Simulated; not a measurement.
# PbF2 (fluorite): the equilibrium volume, part 2 of 2

At what volume is PbF2 (fluorite) free of pressure?

DFT r²SCAN, scalar-relativistic, plane waves, PAW (the target; the first runs use scalar-relativistic PBE).

## 5. Stepping to 17.671 Å³/atom

input.yaml

```yaml
crystal:
  lattice:
    - [0.0, 2.9816315734, 2.9816315734]
    - [2.9816315734, 0.0, 2.9816315734]
    - [2.9816315734, 2.9816315734, 0.0]
  atoms:
    - { symbol: Pb, position: [0.0, 0.0, 0.0] }
    - { symbol: F, position: [0.25, 0.25, 0.25] }
    - { symbol: F, position: [0.75, 0.75, 0.75] }
basis:
  ecutwfc: 500
  ecutrho_ratio: 4
kpoints:
  mp_grid: { grid: [8, 8, 8] }
hamiltonian:
  xc: r2scan
scf:
  occupations: { method: gaussian, width: 0.05 }
output:
  forces: true
  stress: true
  eigenvalues: true
```

On the command line:

```bash
> dft run input.yaml --threads 4 --pin off --max-ram 7168MiB --backend cpu --events-out ev --progress --plain --runs-dir out
```

Output:

```text
Warning: RAYON_NUM_THREADS=4 ignored (pool sized by the plan → 4); use --threads N
Engine: dft, x86_64-unknown-linux-gnu
Pseudopotentials: kind: paw
Pseudopotential: Pb, paw, valence charge 14, recommended cutoff 500 eV (meta_gga), Pb.paw
Pseudopotential: F, paw, valence charge 7, recommended cutoff 500 eV (meta_gga), F.paw
Functional definition: r2SCAN
  parameter k0 = 0.174
  parameter k1 = 0.065
  parameter a1 = 4.9479
  exchange = r2scan_x(k0 = k0, k1 = k1, a1 = a1)
  correlation = r2scan_c
Crystal: 3 atoms, lattice volume = 53.014 Å³
Basis set: ecut = 500 eV, 1363 PW (Γ), exchange–correlation on 128×128×128 points (64 copies of the dense FFT grid, shifted against one another)
Bands: 18, of which v1, the nominal top of the filled ones, is band 14 counted from 1 (13 counted from 0)
Symmetry: 48 space group operations
Space group: Fm-3m (ITA 225), of the structure as read, at distance tolerance 3.8e-5 Å
k-points: 29 of 512
Non-local potential: Pb, projectors of the file, l = 0: 2, l = 1: 2, l = 2: 2, l = 3: 2
Non-local potential: F, projectors of the file, l = 0: 2, l = 1: 2, l = 2: 1
PAW form: soft (Blöchl's): semilocal exchange-correlation on the pseudo side does not see the compensation charge
PAW frozen core: Pb, regenerated for the run's functional (the file was generated under x = pbe(κ = 0.804, μ = 0.2195149727645171), c = pbe(β = 0.06672455060314922))
PAW frozen core: F, regenerated for the run's functional (the file was generated under x = pbe(κ = 0.804, μ = 0.2195149727645171), c = pbe(β = 0.06672455060314922))
PAW one-centre angular grid: Pb, 590 points (default); XC on 160 Gauss nodes
PAW one-centre angular grid: F, 302 points (default); XC on 160 Gauss nodes
Initial density: superposition of atomic densities (neutral atoms: chi_scale 0, normalization atom), corrected by the library's trained network
Initial wavefunctions: pseudopotential atomic-orbital guess
Functional: x = r2scan, c = r2scan; τ floored in thin density (d = 2e-4 eV/Å³)
SCF iter   1: F=—  HF=-13542.204963 eV  |F-HF|=—  |Δ(HF+E_count)|=         —  Δρ=9.37e-3  dr2=4.26e-2  dr2_τ=5.53e-2  ethr=1.77e-3  ⟨swp⟩=5.8  Hψ=2594  notcnv=0
preconditioner: auto → none  [insulator: Δε(μ)=5.049 eV  Ē_g=18.074 eV  σ=0.050 eV  W_gap=1.00  n_scr=14 (ndim 8)  ℏωp=27.0 eV  f_vac=0.136  D(μ)=0.00/eV (n_scr^D=0)  ε∞_Penn≈3.2]
SCF iter   2: F=—  HF=-13542.234046 eV  |F-HF|=—  |Δ(HF+E_count)|=   2.91e-2  Δρ=5.75e-3  dr2=6.17e-3  dr2_τ=1.54e-3  ethr=1.52e-4  ⟨swp⟩=2.0  Hψ=1276  notcnv=0
SCF iter   3: F=—  HF=-13542.232737 eV  |F-HF|=—  |Δ(HF+E_count)|=   1.31e-3  Δρ=1.53e-3  dr2=9.13e-4  dr2_τ=1.04e-4  ethr=2.20e-5  ⟨swp⟩=2.0  Hψ=1020  notcnv=0
SCF iter   4: F=—  HF=-13542.232536 eV  |F-HF|=—  |Δ(HF+E_count)|=   2.01e-4  Δρ=5.45e-4  dr2=5.36e-5  dr2_τ=1.21e-5  ethr=3.26e-6  ⟨swp⟩=2.2  Hψ=629  notcnv=0
SCF iter   5: F=—  HF=-13542.232534 eV  |F-HF|=—  |Δ(HF+E_count)|=   2.23e-6  Δρ=8.62e-5  dr2=1.21e-6  dr2_τ=2.83e-7  ethr=1.91e-7  ⟨swp⟩=2.0  Hψ=669  notcnv=0
SCF iter   6: F=—  HF=-13542.232535 eV  |F-HF|=—  |Δ(HF+E_count)|=   7.57e-7  Δρ=1.77e-5  dr2=1.53e-7  dr2_τ=7.16e-9  ethr=3.57e-10  ⟨swp⟩=6.8  Hψ=2480  notcnv=0
SCF iter   7: F=-13542.232535 eV  HF=-13542.232535 eV  |F-HF|=2.03e-9  |Δ(HF+E_count)|=   1.23e-8  Δρ=2.61e-6  dr2=3.08e-9  dr2_τ=1.45e-10  ethr=3.57e-10  ⟨swp⟩=4.1  Hψ=1682  notcnv=0
SCF 1 converged in 7 iterations: F = -13542.232535 eV  dr2 = 3.08e-9
SCF converged after 7 iterations
Free energy (F): -13542.232535 eV
Harris-Foulkes:  -13542.232535 eV  (|F-HF|=2.03e-9)
Internal energy: -13542.232535 eV  (E = F + TS)
E sigma→0 (E₀):  -13542.232535 eV
Fermi energy:    6.835302 eV
--- Per-component energies (eV) ---
  E_band       = -150.954973
  E_kinetic    = 700.495948
  E_local      = -2279.508695  (includes V_loc(G=0)·N_el)
  E_nonlocal   = 496.418206
  E_hartree    = 877.784111
  E_xc         = -368.315858
  E_vxc        = -378.969042  (∫ρ·V_xc dr)
  E_paw        = -10834.062551  (= ΣΔE_a)
  E_vpaw       = -472.511161  (= ΣTr[D̂ρ^β])
  E_aug_tail   = 0.001930  (compensation charges beyond the density's cutoff)
  E_vtau       = 27.551204  (kinetic-family band-sum trace: ∫τ·v_τ [+ j·A + Jᵃ·Aᵃ] dr)
  E_ewald      = -2135.948345
  E_core_change = 0.902719  (= ΣΔE_core)
  E_smearing   = -0.000000  (= −TS)
  E_closure    = -0.000000  (closes the sum)
  Σ components = -13542.232535   (vs F -13542.232535, Δ=0.00e0)
--- Forces (eV/Å), atoms counted from 1 ---
  atom   1  Pb    -0.00000000    -0.00000000     0.00000000
  atom   2  F      0.00000000    -0.00000000     0.00000000
  atom   3  F      0.00000000    -0.00000000     0.00000000
  max |Σ_I F_I| component: 5.09e-17 eV/Å
--- Stress (GPa, compression-positive) ---
       -1.559261      -0.000000       0.000000
       -0.000000      -1.559261       0.000000
        0.000000       0.000000      -1.559261
  P = ⅓ Tr σ = -1.5593 GPa (-15.593 kbar)
--- Band table (eV; the first three rows and the last of 29) ---
  k-point 0: bands = ["-17.8789", "-17.3234", "-10.5192", "-10.5192", "-10.5192", "-10.4834", "-10.4834", "-0.1456", "1.8289", "1.8289", "1.8289", "2.3322", "2.3322", "2.3322", "11.6548", "11.6548", "11.6548", "15.0206"]
  k-point 1: bands = ["-17.8524", "-17.3472", "-10.5138", "-10.5138", "-10.4911", "-10.4831", "-10.4831", "-0.4263", "1.7172", "1.8038", "1.8038", "2.3060", "2.3060", "2.7536", "11.0493", "11.7814", "11.7814", "15.9885"]
  k-point 2: bands = ["-17.7820", "-17.4097", "-10.5083", "-10.5083", "-10.4747", "-10.4747", "-10.4249", "-0.9328", "1.5541", "1.7448", "1.7448", "2.2426", "2.2426", "3.4882", "10.2662", "12.0930", "12.0930", "17.3708"]
  k-point 28: bands = ["-17.5811", "-17.5811", "-10.5020", "-10.4746", "-10.4397", "-10.3804", "-10.3804", "-1.9184", "0.6511", "1.6651", "1.6651", "2.6733", "2.7913", "4.3665", "10.9169", "10.9169", "12.2110", "14.8235"]
```

Run time: 6 s. Hardware: 4 threads of Intel Xeon at 2.50GHz (Skylake/Cascade Lake), shared host; peak memory 0.49 GiB.

This gives: volume 17.671 Å³/atom, pressure -1.56 GPa, gap on the mesh 4.94 eV.

## 6. Stepping to 17.298 Å³/atom

Changes to input.yaml since step 5:

```diff
@@ -2,5 +2,5 @@
   lattice:
-    - [0.0, 2.9816315734, 2.9816315734]
-    - [2.9816315734, 0.0, 2.9816315734]
-    - [2.9816315734, 2.9816315734, 0.0]
+    - [0.0, 2.9604574666, 2.9604574666]
+    - [2.9604574666, 0.0, 2.9604574666]
+    - [2.9604574666, 2.9604574666, 0.0]
   atoms:
```

On the command line:

```bash
> dft run input.yaml --threads 4 --pin off --max-ram 7168MiB --backend cpu --events-out ev --progress --plain --runs-dir out
```

Output:

```text
Warning: RAYON_NUM_THREADS=4 ignored (pool sized by the plan → 4); use --threads N
[... 10 set-up lines as earlier in the session ...]
Crystal: 3 atoms, lattice volume = 51.893 Å³
Basis set: ecut = 500 eV, 1363 PW (Γ), exchange–correlation on 128×128×128 points (64 copies of the dense FFT grid, shifted against one another)
Bands: 18, of which v1, the nominal top of the filled ones, is band 14 counted from 1 (13 counted from 0)
[... 1 set-up line as earlier in the session ...]
Space group: Fm-3m (ITA 225), of the structure as read, at distance tolerance 3.7e-5 Å
k-points: 29 of 512
[... 10 set-up lines as earlier in the session ...]
SCF iter   1: F=—  HF=-13542.208994 eV  |F-HF|=—  |Δ(HF+E_count)|=         —  Δρ=9.37e-3  dr2=4.13e-2  dr2_τ=5.63e-2  ethr=1.77e-3  ⟨swp⟩=5.8  Hψ=2623  notcnv=0
preconditioner: auto → none  [insulator: Δε(μ)=5.035 eV  Ē_g=18.196 eV  σ=0.050 eV  W_gap=1.00  n_scr=14 (ndim 8)  ℏωp=27.3 eV  f_vac=0.127  D(μ)=0.00/eV (n_scr^D=0)  ε∞_Penn≈3.2]
SCF iter   2: F=—  HF=-13542.239321 eV  |F-HF|=—  |Δ(HF+E_count)|=   3.03e-2  Δρ=5.56e-3  dr2=5.47e-3  dr2_τ=1.44e-3  ethr=1.48e-4  ⟨swp⟩=2.0  Hψ=1276  notcnv=0
SCF iter   3: F=—  HF=-13542.238210 eV  |F-HF|=—  |Δ(HF+E_count)|=   1.11e-3  Δρ=1.51e-3  dr2=8.76e-4  dr2_τ=1.00e-4  ethr=1.95e-5  ⟨swp⟩=2.0  Hψ=1020  notcnv=0
SCF iter   4: F=—  HF=-13542.238028 eV  |F-HF|=—  |Δ(HF+E_count)|=   1.83e-4  Δρ=5.63e-4  dr2=5.74e-5  dr2_τ=1.25e-5  ethr=3.13e-6  ⟨swp⟩=2.2  Hψ=626  notcnv=0
SCF iter   5: F=—  HF=-13542.238020 eV  |F-HF|=—  |Δ(HF+E_count)|=   7.09e-6  Δρ=9.49e-5  dr2=1.44e-6  dr2_τ=3.36e-7  ethr=2.05e-7  ⟨swp⟩=2.0  Hψ=668  notcnv=0
SCF iter   6: F=—  HF=-13542.238021 eV  |F-HF|=—  |Δ(HF+E_count)|=   7.09e-7  Δρ=1.91e-5  dr2=1.75e-7  dr2_τ=8.24e-9  ethr=5.15e-9  ⟨swp⟩=2.0  Hψ=870  notcnv=0
SCF iter   7: F=-13542.238021 eV  HF=-13542.238021 eV  |F-HF|=2.60e-9  |Δ(HF+E_count)|=   1.34e-8  Δρ=2.95e-6  dr2=4.01e-9  dr2_τ=1.68e-10  ethr=3.57e-10  ⟨swp⟩=5.0  Hψ=2074  notcnv=0
SCF 1 converged in 7 iterations: F = -13542.238021 eV  dr2 = 4.01e-9
SCF converged after 7 iterations
Free energy (F): -13542.238021 eV
Harris-Foulkes:  -13542.238021 eV  (|F-HF|=2.60e-9)
Internal energy: -13542.238021 eV  (E = F + TS)
E sigma→0 (E₀):  -13542.238021 eV
Fermi energy:    7.167830 eV
--- Per-component energies (eV) ---
  E_band       = -144.288939
  E_kinetic    = 701.272791
  E_local      = -2256.237018  (includes V_loc(G=0)·N_el)
  E_nonlocal   = 496.496616
  E_hartree    = 869.259240
  E_xc         = -368.596241
  E_vxc        = -379.281572  (∫ρ·V_xc dr)
  E_paw        = -10834.112945  (= ΣΔE_a)
  E_vpaw       = -472.557744  (= ΣTr[D̂ρ^β])
  E_aug_tail   = 0.002125  (compensation charges beyond the density's cutoff)
  E_vtau       = 27.499107  (kinetic-family band-sum trace: ∫τ·v_τ [+ j·A + Jᵃ·Aᵃ] dr)
  E_ewald      = -2151.225308
  E_core_change = 0.902719  (= ΣΔE_core)
  E_smearing   = -0.000000  (= −TS)
  E_closure    = -0.000000  (closes the sum)
  Σ components = -13542.238021   (vs F -13542.238021, Δ=0.00e0)
--- Forces (eV/Å), atoms counted from 1 ---
  atom   1  Pb    -0.00000000     0.00000000     0.00000000
  atom   2  F      0.00000000    -0.00000000     0.00000000
  atom   3  F     -0.00000000     0.00000000     0.00000000
  max |Σ_I F_I| component: 1.85e-17 eV/Å
--- Stress (GPa, compression-positive) ---
        0.012384       0.000000       0.000000
        0.000000       0.012384      -0.000000
        0.000000       0.000000       0.012384
  P = ⅓ Tr σ = 0.0124 GPa (0.124 kbar)
--- Band table (eV; the first three rows and the last of 29) ---
  k-point 0: bands = ["-17.7268", "-17.1361", "-10.2136", "-10.2136", "-10.2136", "-10.1693", "-10.1693", "0.1778", "2.0141", "2.0141", "2.0141", "2.5225", "2.5225", "2.5225", "12.0086", "12.0086", "12.0086", "15.3987"]
  k-point 1: bands = ["-17.6984", "-17.1615", "-10.2075", "-10.2075", "-10.1828", "-10.1691", "-10.1691", "-0.1355", "1.8986", "1.9869", "1.9869", "2.4964", "2.4964", "2.9791", "11.3896", "12.1414", "12.1414", "16.3897"]
  k-point 2: bands = ["-17.6236", "-17.2281", "-10.2003", "-10.2003", "-10.1611", "-10.1611", "-10.1101", "-0.6835", "1.7271", "1.9224", "1.9224", "2.4332", "2.4332", "3.7616", "10.5940", "12.4690", "12.4690", "17.7922"]
  k-point 28: bands = ["-17.4099", "-17.4099", "-10.1903", "-10.1600", "-10.1259", "-10.0612", "-10.0612", "-1.7318", "0.7920", "1.8370", "1.8370", "2.8724", "3.0003", "4.7023", "11.2836", "11.2836", "12.5688", "15.1703"]
```

Run time: 5.8 s. Hardware: 4 threads of Intel Xeon at 2.50GHz (Skylake/Cascade Lake), shared host; peak memory 0.5 GiB.

Read off: volume 17.298 Å³/atom, pressure 0.01 GPa, gap on the mesh 4.93 eV.

## 7. Pressure against volume so far

```
step   level   mesh  relaxed  volume (Å³/atom)  pressure (GPa)
   2     PBE  6×6×6  nothing            17.939            0.25
   3     PBE  6×6×6  nothing            18.011           -0.01
   4  r²SCAN  8×8×8  nothing            18.011           -2.83
   5  r²SCAN  8×8×8  nothing            17.671           -1.56
   6  r²SCAN  8×8×8  nothing            17.298            0.01
```

The cell before and after:

| cell as typed | before | after | change |
| --- | --- | --- | --- |
| a (Å) | 4.238 | 4.187 | -1.2 % |
| b (Å) | 4.238 | 4.187 | -1.2 % |
| c (Å) | 4.238 | 4.187 | -1.2 % |
| volume (Å³/atom) | 17.939 | 17.298 | -3.6 % |
| shortest distance (Å) | 2.595 | 2.564 | -1.2 % |
| space group | Fm-3m | Fm-3m | same |

## 8. What came out

What follows sums up all 2 parts. Changes of volume or cell count from the first structure of part 1.

```
         quantity                                                                      value
           volume                                                             17.298 Å³/atom
         pressure                                                                   0.01 GPa
conventional cell  a = 5.921 Å, b = 5.921 Å, c = 5.921 Å, α = 90.00°, β = 90.00°, γ = 90.00°
  gap on the mesh                                                                    4.93 eV
```

**Reading.** From the first run shown, the volume went from 17.94 to 17.30 Å³/atom (-3.6 %) in 5 runs, where the pressure is zero within 0.01 GPa. r²SCAN puts the volume about 4 % below the PBE estimate, which also had a coarser mesh. Spin–orbit coupling is left out, though the cell holds Pb; in elements this heavy it can shift levels and gaps by tenths of an eV. 

The gaps are Kohn-Sham values of a semilocal functional, not quasiparticle or optical gaps. Such gaps usually fall short of the measured ones; spin-orbit coupling, left out here, narrows gaps with Pb, so the two errors partly cancel.
